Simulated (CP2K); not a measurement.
**GFN1-xTB run of C2H4BN (SMILES B1C=NC1)**

Aim: the vertical electron affinity of C2H4BN at GFN1-xTB, from 2 runs. 

The calculation is run with CP2K 2026.2.

3 further runs of the same task are left out: 2 that didn't finish, 1 set aside as unsound or not needed.

## 1. The structure to begin with

C2H4BN: 8 atoms, total charge 0, spin state singlet. As SMILES, `B1C=NC1`. The shape is that of a GFN2-xTB optimisation.

Bond lengths: B1–C2 1.507 Å, C2–N3 1.297 Å, B1–C4 1.578 Å, N3–C4 1.460 Å, B1–H5 1.165 Å, C2–H6 1.076 Å, C4–H7 1.084 Å, C4–H8 1.089 Å. Some angles: B1–C2–N3 83.8°, C2–B1–C4 87.2°, C2–N3–C4 100.9°, B1–C4–N3 76.2°, B1–C2–H6 147.4°, N3–C2–H6 123.3°, C2–B1–H5 127.9°, C4–B1–H5 128.3°, B1–C4–H7 119.2°, B1–C4–H8 122.3°.

## 2. Energy and forces at GFN1-xTB

File gas.inp:

```
&GLOBAL
   PROJECT_NAME gas
   RUN_TYPE ENERGY_FORCE
   PRINT_LEVEL MEDIUM
&END GLOBAL
&FORCE_EVAL
   METHOD QUICKSTEP
   &DFT
      &QS
         METHOD XTB
         EPS_DEFAULT 1.0E-10
         &XTB
            GFN_TYPE TBLITE
            &TBLITE
               METHOD GFN1
            &END TBLITE
            CHECK_ATOMIC_CHARGES F
         &END XTB
      &END QS
      &POISSON
         PERIODIC NONE
         POISSON_SOLVER ANALYTIC
      &END POISSON
      &SCF
         SCF_GUESS ATOMIC
         EPS_SCF 1.0E-06
         MAX_SCF 150
         ADDED_MOS 2
         &DIAGONALIZATION
            ALGORITHM STANDARD
         &END DIAGONALIZATION
         &MIXING
            METHOD DIRECT_P_MIXING
            ALPHA 0.4
         &END MIXING
         &SMEAR ON
            METHOD FERMI_DIRAC
            ELECTRONIC_TEMPERATURE [K] 300
         &END SMEAR
      &END SCF
      # extra output
      &PRINT
         &MOMENTS
            PERIODIC F
            REFERENCE COM
            MAX_MOMENT 1
         &END MOMENTS
         &MO ON
            ENERGIES T
            OCCUPATION_NUMBERS T
            NDIGITS 6
            &EACH
               QS_SCF 0
            &END EACH
            ADD_LAST NUMERIC
         &END MO
         &HIRSHFELD OFF
         &END HIRSHFELD
      &END PRINT
   &END DFT
   &SUBSYS
      &CELL
         ABC 10.1 11.3 10.4
         PERIODIC NONE
      &END CELL
      &COORD
         B     -0.215520     0.586740    -0.662790
         C      0.491150     0.907170     0.628770
         N      0.048610    -0.255250     0.994860
         C     -0.035410    -0.936770    -0.294040
         H     -1.150050     1.113810    -1.117220
         H      0.809110     1.664090     1.324350
         H      0.906210    -1.427250    -0.514070
         H     -0.854100    -1.652530    -0.359860
      &END COORD
      &TOPOLOGY
         &CENTER_COORDINATES
         &END CENTER_COORDINATES
      &END TOPOLOGY
   &END SUBSYS
   &PRINT
      &FORCES ON
      &END FORCES
   &END PRINT
&END FORCE_EVAL
```

Launch:

```bash
$ OMP_NUM_THREADS=1 cp2k.psmp -i gas.inp > gas.out 2>&1
```

What it wrote:

```text
CP2K| version string:                                       CP2K version 2026.2
[...]
 GLOBAL| Method name                                                        CP2K
[...]
 GLOBAL| Run type                                                   ENERGY_FORCE
[...]
                             - Atoms:                                          8
[...]
                             - Spherical basis functions:                     24
[...]
 Number of electrons:                                                         20
[...]
  *** SCF run converged in    11 steps ***
[...]
  Fermi energy:                                                -0.31891972455227
[...]
 TB_DIPOLE| Moment [Debye]          0.46660333       0.53428835      -1.05063797
 TB_DIPOLE| Derivative [a.u.]       0.00000000       0.00000000       0.00000000
[...]
 ENERGY| Total FORCE_EVAL ( QS ) energy [hartree]            -10.894054227135445
 FORCES| Atomic forces [hartree/bohr]
 FORCES|   Atom     x               y               z               |f|
 FORCES|      1  8.43896832E-03 -5.69210582E-03  9.93037659E-04   1.02275304E-02
 FORCES|      2 -2.65532819E-03  4.21654108E-03 -1.39001625E-03   5.17321290E-03
 FORCES|      3  4.21658427E-03 -6.59544721E-03  1.16144491E-02   1.40062463E-02
 FORCES|      4 -5.41463170E-03  2.89344751E-04 -8.01955337E-03   9.68066078E-03
 FORCES|      5 -5.51965260E-03  4.08762179E-03 -3.84513416E-03   7.87148483E-03
 FORCES|      6  1.07877328E-03  3.24931903E-03  1.18665151E-04   3.42577106E-03
 FORCES|      7  1.27450168E-03  1.24813767E-03  1.11148174E-03   2.10180728E-03
 FORCES|      8 -1.41921505E-03 -8.03411299E-04 -5.82929872E-04   1.73189154E-03
 FORCES| Sum     2.00577402E-16 -1.76291273E-16  8.45677695E-18
 FORCES| Total atomic force                                       2.67173023E-16
[...]
```

Wall time 0.28 s (1 thread of Arm Neoverse V1, shared host).

## 3. The doublet anion at the same level

File gas.inp:

```
&FORCE_EVAL
 METHOD QUICKSTEP
 &DFT
  CHARGE -1
  MULTIPLICITY 2
  SPIN_POLARIZED T
  &QS
   METHOD XTB
   EPS_DEFAULT 1.0E-10
   &XTB
    GFN_TYPE TBLITE
    &TBLITE
     METHOD GFN1
    &END TBLITE
    CHECK_ATOMIC_CHARGES F
   &END XTB
  &END QS
  ! cluster boundary conditions
  &POISSON
   PERIODIC NONE
   POISSON_SOLVER ANALYTIC
  &END POISSON
  &SCF
   SCF_GUESS ATOMIC
   EPS_SCF 1.0E-06
   MAX_SCF 150
   ADDED_MOS 4
   &DIAGONALIZATION
    ALGORITHM STANDARD
   &END DIAGONALIZATION
   &MIXING
    METHOD DIRECT_P_MIXING
    ALPHA 0.4
   &END MIXING
   &SMEAR ON
    METHOD FERMI_DIRAC
    ELECTRONIC_TEMPERATURE [K] 300
   &END SMEAR
  &END SCF
  &PRINT
   &MOMENTS
    PERIODIC F
    REFERENCE COM
    MAX_MOMENT 1
   &END MOMENTS
   &MO ON
    ENERGIES T
    OCCUPATION_NUMBERS T
    NDIGITS 6
    &EACH
     QS_SCF 0
    &END EACH
    ADD_LAST NUMERIC
   &END MO
   &HIRSHFELD OFF
   &END HIRSHFELD
  &END PRINT
 &END DFT
 ! structure
 &SUBSYS
  ! box in angstrom
  &CELL
   ABC 10.1 11.3 10.4
   PERIODIC NONE
  &END CELL
  &COORD
   B     -0.215520     0.586740    -0.662790
   C      0.491150     0.907170     0.628770
   N      0.048610    -0.255250     0.994860
   C     -0.035410    -0.936770    -0.294040
   H     -1.150050     1.113810    -1.117220
   H      0.809110     1.664090     1.324350
   H      0.906210    -1.427250    -0.514070
   H     -0.854100    -1.652530    -0.359860
  &END COORD
  &TOPOLOGY
   &CENTER_COORDINATES
   &END CENTER_COORDINATES
  &END TOPOLOGY
 &END SUBSYS
 ! extra output
 &PRINT
  &FORCES ON
  &END FORCES
 &END PRINT
&END FORCE_EVAL

&GLOBAL
 PROJECT gas
 RUN_TYPE ENERGY_FORCE
 PRINT_LEVEL MEDIUM
&END GLOBAL
```

Launch:

```bash
$ OMP_NUM_THREADS=1 cp2k.psmp -i gas.inp > gas.out 2>&1
```

What it wrote:

```text
CP2K| version string:                                       CP2K version 2026.2
[...]
 GLOBAL| Method name                                                        CP2K
[...]
 GLOBAL| Run type                                                   ENERGY_FORCE
[...]
                             - Atoms:                                          8
[...]
                             - Spherical basis functions:                     24
[...]
 Number of electrons:                                                         11
[...]
  *** SCF run converged in    17 steps ***
[...]
  Fermi energy:                                                -0.00054335541758
[...]
 TB_DIPOLE| Moment [Debye]          0.71121294      -0.32198756      -0.77288956
 TB_DIPOLE| Derivative [a.u.]       0.00000000       0.00000000       0.00000000
[...]
 ENERGY| Total FORCE_EVAL ( QS ) energy [hartree]            -11.041309530761135
 FORCES| Atomic forces [hartree/bohr]
 FORCES|   Atom     x               y               z               |f|
 FORCES|      1  2.91405882E-02  2.59258196E-02 -1.17834936E-02   4.07452172E-02
 FORCES|      2 -5.37379226E-03  8.03603865E-02 -5.31669015E-02   9.65059002E-02
 FORCES|      3  1.20297548E-03 -1.19993925E-01  9.35353941E-02   1.52147491E-01
 FORCES|      4 -1.93533924E-02  7.12285459E-03 -8.78503882E-03   2.24157481E-02
 FORCES|      5 -1.14366664E-02  8.59977576E-03 -1.73196859E-02   2.24660856E-02
 FORCES|      6  5.03895914E-03  7.21800401E-03  5.66363453E-04   8.82108036E-03
 FORCES|      7  5.74434361E-03 -3.37248877E-03 -1.01417539E-03   6.73793112E-03
 FORCES|      8 -4.96301539E-03 -5.86042693E-03 -2.03246241E-03   7.94399327E-03
 FORCES| Sum     9.36750677E-17 -3.98986399E-17 -8.67361738E-18
 FORCES| Total atomic force                                       1.02186846E-16
[...]
```

Wall time 0.31 s (1 thread of Arm Neoverse V1, shared host).

## 4. Outcome

Level: GFN1-xTB.

```
                                                 quantity         value
                             singlet C2H4BN: total energy  -10.89405 Eh
singlet C2H4BN: dipole moment (from atomic charges alone)        1.27 D
                              singlet C2H4BN: HOMO energy     -11.17 eV
                              singlet C2H4BN: LUMO energy      -7.78 eV
                            singlet C2H4BN: HOMO–LUMO gap       3.39 eV
                 singlet C2H4BN: largest force on an atom    0.720 eV/Å
                              doublet anion: total energy  -11.04131 Eh
        doublet anion: HOMO energy (highest over α and β)      -0.28 eV
         doublet anion: LUMO energy (lowest over α and β)       0.25 eV
                  doublet anion: largest force on an atom    7.824 eV/Å
        vertical electron affinity (to the doublet anion)      4.007 eV
```

**Reading.** At fixed nuclei the extra electron is bound by 4.01 eV (387 kJ/mol). The largest force (singlet C2H4BN) is 0.72 eV/Å: the shape isn't a stationary point for this species at this level. A minimal valence basis can't be trusted even for the sign of an electron affinity. xTB total energies overstate such differences by several eV unless an empirical shift is taken off; none is applied here. The dipole (singlet C2H4BN) comes from point charges on the atoms alone, without atomic dipoles, so it is partial.
